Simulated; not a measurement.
# Hf2F: one candidate structure, part 3 of 4

Where does Hf2F go from the start given, AlB2 type (P6/mmm, No. 191)?

DFT PBE, scalar-relativistic, plane waves, PAW.

### Step 4. Coarse relaxation

Contents of input.yaml:

```yaml
crystal:
  lattice:
    - [5.0638882465, 0.0, 0.0]
    - [-2.5319441233, 4.3854558634, 0.0]
    - [0.0, 0.0, 2.8031951399]
  atoms:
    - { symbol: Hf, position: [0.3333333333, 0.6666666667, 0.5] }
    - { symbol: Hf, position: [0.6666666667, 0.3333333333, 0.5] }
    - { symbol: F, position: [0.0, 0.0, 0.0] }
basis:
  ecutwfc: 420
kpoints:
  mp_grid: { grid: [6, 6, 6] }
hamiltonian:
  xc: pbe
scf:
  occupations: { method: gaussian, width: 0.1 }
  lower_state_search: "off"
output:
  forces: true
  stress: true
  eigenvalues: true
relax:
  adjacent_minimum: "off"
  f_tol: 0.04
  max_steps: 70
  cell: { stress_tol: 0.4 }
```

On the command line:

```console
$ dft run input.yaml --threads 1 --pin off --max-ram 2560MiB --backend cpu --events-out ev --progress --plain --runs-dir out
```

What it wrote, shortened:

```text
Warning: RAYON_NUM_THREADS=1 ignored (pool sized by the plan → 1); use --threads N
[...]
Pseudopotentials: kind: paw
Pseudopotential: Hf, paw, valence charge 26, recommended cutoff 420 eV (normal), Hf.paw
Pseudopotential: F, paw, valence charge 7, recommended cutoff 420 eV (normal), F.paw
Functional definition: PBE
[...]
Crystal: 3 atoms, lattice volume = 62.252 Å³
[...]
  F+E_penalty+E_count = -32247.28061432 eV   max|allowed force component| = 6.399e-17 eV/Å   (the final SCF, on the basis selected at the relaxed cell)
  cell:  # Å, volume = 62.6973 Å³
    - [5.058510403414519, 2.8836900358235397e-11, 0.0]
    - [-2.5292552017322327, 4.380798514650424, 0.0]
    - [0.0, 0.0, 2.829260446624897]
  atoms:
    - { symbol: Hf, position: [0.3333333333333333, 0.6666666666666666, 0.5] }
    - { symbol: Hf, position: [0.6666666666666666, 0.33333333333333337, 0.5] }
    - { symbol: F, position: [3.540048752496601e-36, 1.3418869382107262e-35, 0.0] }
```

It took 14 s on 1 thread of Intel Xeon 6975P-C (Granite Rapids), shared host; peak memory 0.4 GiB.

The steps of the relaxation:

| step | E - E(step 1) (eV/cell) | largest force component (eV/Å) | pressure (GPa) | volume (Å³) |
| --- | --- | --- | --- | --- |
| 1 | 0.0000 | 0.0000 | 0.72 | 62.25 |
| 2 | 0.0019 | 0.0000 | -0.84 | 63.33 |
| 3 | -0.0032 | 0.0000 | 0.01 | 62.70 |
| 4 | -0.0039 | 0.0000 | 0.03 | 62.70 |

Step 1 is the start. Step 4 repeats the geometry before it on a plane-wave basis chosen anew for that cell, so its energy need not be comparable with the rows above. Step 2 was tried and not accepted.

|  | before | after | change |
| --- | --- | --- | --- |
| a (Å) | 5.064 | 5.059 | -0.1 % |
| b (Å) | 5.064 | 5.059 | -0.1 % |
| c (Å) | 2.803 | 2.829 | +0.9 % |
| volume (Å³/atom) | 20.75 | 20.90 | +0.7 % |
| shortest distance (Å) | 2.803 | 2.829 | +0.9 % |
| space group (0.01 Å) | P6/mmm | P6/mmm | same |

Forces and stress were held to the start's 24 operations: a distortion of lower symmetry was not tested.

### Step 5. The relaxation

Contents of input.yaml:

```yaml
crystal:
  lattice:
    - [5.0585104034, 0.0, 0.0]
    - [-2.5292552017, 4.3807985147, 0.0]
    - [0.0, 0.0, 2.8292604466]
  atoms:
    - { symbol: Hf, position: [0.3333333333, 0.6666666667, 0.5] }
    - { symbol: Hf, position: [0.6666666667, 0.3333333333, 0.5] }
    - { symbol: F, position: [0.0, 0.0, 0.0] }
basis:
  ecutwfc: 420
kpoints:
  mp_grid: { grid: [12, 12, 16] }
hamiltonian:
  xc: pbe
scf:
  occupations: { method: gaussian, width: 0.1 }
output:
  forces: true
  stress: true
  eigenvalues: true
relax:
  adjacent_minimum: "off"
  f_tol: 0.01
  max_steps: 80
  cell: { stress_tol: 0.05 }
```

On the command line:

```console
$ dft run input.yaml --threads 1 --pin off --max-ram 2560MiB --backend cpu --events-out ev --progress --plain --runs-dir out
```

What it wrote, shortened:

```text
Warning: RAYON_NUM_THREADS=1 ignored (pool sized by the plan → 1); use --threads N
[...]
[... 4 set-up lines as earlier in the session ...]
[...]
Crystal: 3 atoms, lattice volume = 62.697 Å³
[...]
  F+E_penalty+E_count = -32247.32197577 eV   max|allowed force component| = 1.773e-17 eV/Å   (the final SCF, on the basis selected at the relaxed cell)
  cell:  # Å, volume = 62.6559 Å³
    - [5.083493801055576, 0.0, 0.0]
    - [-2.541746900527788, 4.402434771694846, 0.0]
    - [0.0, 0.0, 2.799667233662937]
  atoms:
    - { symbol: Hf, position: [0.3333333333333333, 0.6666666666666666, 0.5] }
    - { symbol: Hf, position: [0.6666666666666666, 0.3333333333333333, 0.5] }
    - { symbol: F, position: [-3.2205644674460913e-35, 1.6791419194093758e-35, 0.0] }
```

Wall time 89 s (1 thread of Intel Xeon 6975P-C (Granite Rapids), shared host); peak memory 0.59 GiB.

The steps of the relaxation:

| step | E - E(step 1) (eV/cell) | largest force component (eV/Å) | pressure (GPa) | volume (Å³) |
| --- | --- | --- | --- | --- |
| 1 | 0.0000 | 0.0000 | -0.21 | 62.70 |
| 2 | -0.0026 | 0.0000 | 0.24 | 62.57 |
| 3 | -0.0054 | 0.0000 | -0.04 | 62.69 |
| 4 | -0.0055 | 0.0000 | 0.01 | 62.66 |
| 5 | -0.0055 | 0.0000 | 0.01 | 62.66 |

Step 1 is the start. Step 5 repeats the geometry before it on a plane-wave basis chosen anew for that cell, so its energy need not be comparable with the rows above.

|  | before | after | change |
| --- | --- | --- | --- |
| a (Å) | 5.059 | 5.083 | +0.5 % |
| b (Å) | 5.059 | 5.083 | +0.5 % |
| c (Å) | 2.829 | 2.800 | -1.0 % |
| volume (Å³/atom) | 20.90 | 20.89 | -0.1 % |
| shortest distance (Å) | 2.829 | 2.800 | -1.0 % |
| space group (0.01 Å) | P6/mmm | P6/mmm | same |

Forces and stress were held to the start's 24 operations: a distortion of lower symmetry was not tested.

### Step 6. Variant: n_extra_bands 32

Contents of input.yaml:

```yaml
crystal:
  lattice:
    - [5.0834938011, 0.0, 0.0]
    - [-2.5417469005, 4.4024347717, 0.0]
    - [0.0, 0.0, 2.7996672337]
  atoms:
    - { symbol: Hf, position: [0.3333333333, 0.6666666667, 0.5] }
    - { symbol: Hf, position: [0.6666666667, 0.3333333333, 0.5] }
    - { symbol: F, position: [0.0, 0.0, 0.0] }
basis:
  ecutwfc: 420
kpoints:
  mp_grid: { grid: [12, 12, 16] }
hamiltonian:
  xc: pbe
scf:
  occupations: { method: gaussian, width: 0.1 }
  n_extra_bands: 32
output:
  forces: true
  eigenvalues: true
  stress: true
```

On the command line:

```console
$ dft run input.yaml --threads 1 --pin off --max-ram 2560MiB --backend cpu --events-out ev --progress --plain --runs-dir out
```

What it wrote, shortened:

```text
Warning: RAYON_NUM_THREADS=1 ignored (pool sized by the plan → 1); use --threads N
scf.n_extra_bands = 32 over 30 filled bands (N_el = 59.0): the run solves 62 bands
[...]
[... 4 set-up lines as earlier in the session ...]
[...]
Crystal: 3 atoms, lattice volume = 62.656 Å³
[...]
Fermi energy:    13.937121 eV
[...]
--- Forces (eV/Å), atoms counted from 1 ---
  atom   1  Hf    -0.00000000     0.00000000     0.00000000
  atom   2  Hf     0.00000000    -0.00000000     0.00000000
  atom   3  F      0.00000000     0.00000000     0.00000000
[...]
--- Stress (GPa, compression-positive) ---
        0.026493      -0.000000       0.000000
       -0.000000       0.026493       0.000000
        0.000000       0.000000      -0.024458
  P = ⅓ Tr σ = 0.0095 GPa (0.095 kbar)
--- Band table (eV; the first three rows and the last of 171) ---
[...]
```

Run time: 21 s. Hardware: 1 thread of Intel Xeon 6975P-C (Granite Rapids), shared host; peak memory 0.72 GiB.

| run | ending | energy change | pressure (GPa) | gap (eV) | force (eV/Å) | cycles | time |
| --- | --- | --- | --- | --- | --- | --- | --- |
| step 5 | converged | 0 | 0.0 | 0.00 | 0.00 | - | 89 s |
| variant | converged | 0.0 meV/atom | 0.0 | 0.00 | 0.00 | 8 | 21 s |

The changed band count doesn't alter the result here (within 0.5 meV/atom).

### Step 7. Reference for the rattle test

Contents of input.yaml:

```yaml
crystal:
  lattice:
    - [0.0, 0.0, -2.7996672337]
    - [2.5417469005, -4.4024347717, 0.0]
    - [-7.6252407016, -4.4024347717, 0.0]
  atoms:
    - { symbol: Hf, position: [0.5, 0.5, 0.8333333333] }
    - { symbol: Hf, position: [0.5, 1.0, 0.3333333333] }
    - { symbol: Hf, position: [0.5, 1.0, 0.6666666667] }
    - { symbol: Hf, position: [0.5, 0.5, 0.1666666667] }
    - { symbol: F, position: [0.0, 0.5, 0.5] }
    - { symbol: F, position: [0.0, 1.0, 1.0] }
basis:
  ecutwfc: 420
kpoints:
  mp_grid: { grid: [8, 6, 4] }
hamiltonian:
  xc: pbe
scf:
  occupations: { method: gaussian, width: 0.1 }
output:
  forces: true
  stress: true
  eigenvalues: true
```

On the command line:

```console
$ dft run input.yaml --threads 1 --pin off --max-ram 2560MiB --backend cpu --events-out ev --progress --plain --runs-dir out
```

What it wrote, shortened:

```text
[...]
SCF converged after 8 iterations
Free energy (F): -64494.644740 eV
[...]
E sigma→0 (E₀):  -64494.625204 eV
Entropy (-TS):   -0.039072 eV (-6.512 meV/atom)
Fermi energy:    13.915269 eV
[...]
--- Forces (eV/Å), atoms counted from 1 ---
  atom   1  Hf    -0.00689800    -0.00398256    -0.00000000
  atom   2  Hf    -0.00689800    -0.00398256    -0.00000000
  atom   3  Hf     0.00689800     0.00398256    -0.00000000
  atom   4  Hf     0.00689800     0.00398256    -0.00000000
  atom   5  F      0.00000000     0.00000000     0.00000000
  atom   6  F      0.00000000     0.00000000     0.00000000
[...]
--- Stress (GPa, compression-positive) ---
       -0.243764       0.011905      -0.000000
        0.011905      -0.257512      -0.000000
       -0.000000      -0.000000       0.459790
  P = ⅓ Tr σ = -0.0138 GPa (-0.138 kbar)
--- Band table (eV; the first three rows and the last of 60) ---
[...]
```

Wall time 24 s (1 thread of Intel Xeon 6975P-C (Granite Rapids), shared host); peak memory 0.65 GiB.

The cell is 2 times the relaxed one, so that distortions of longer period can show.

(Continued in part 4 of 4.)
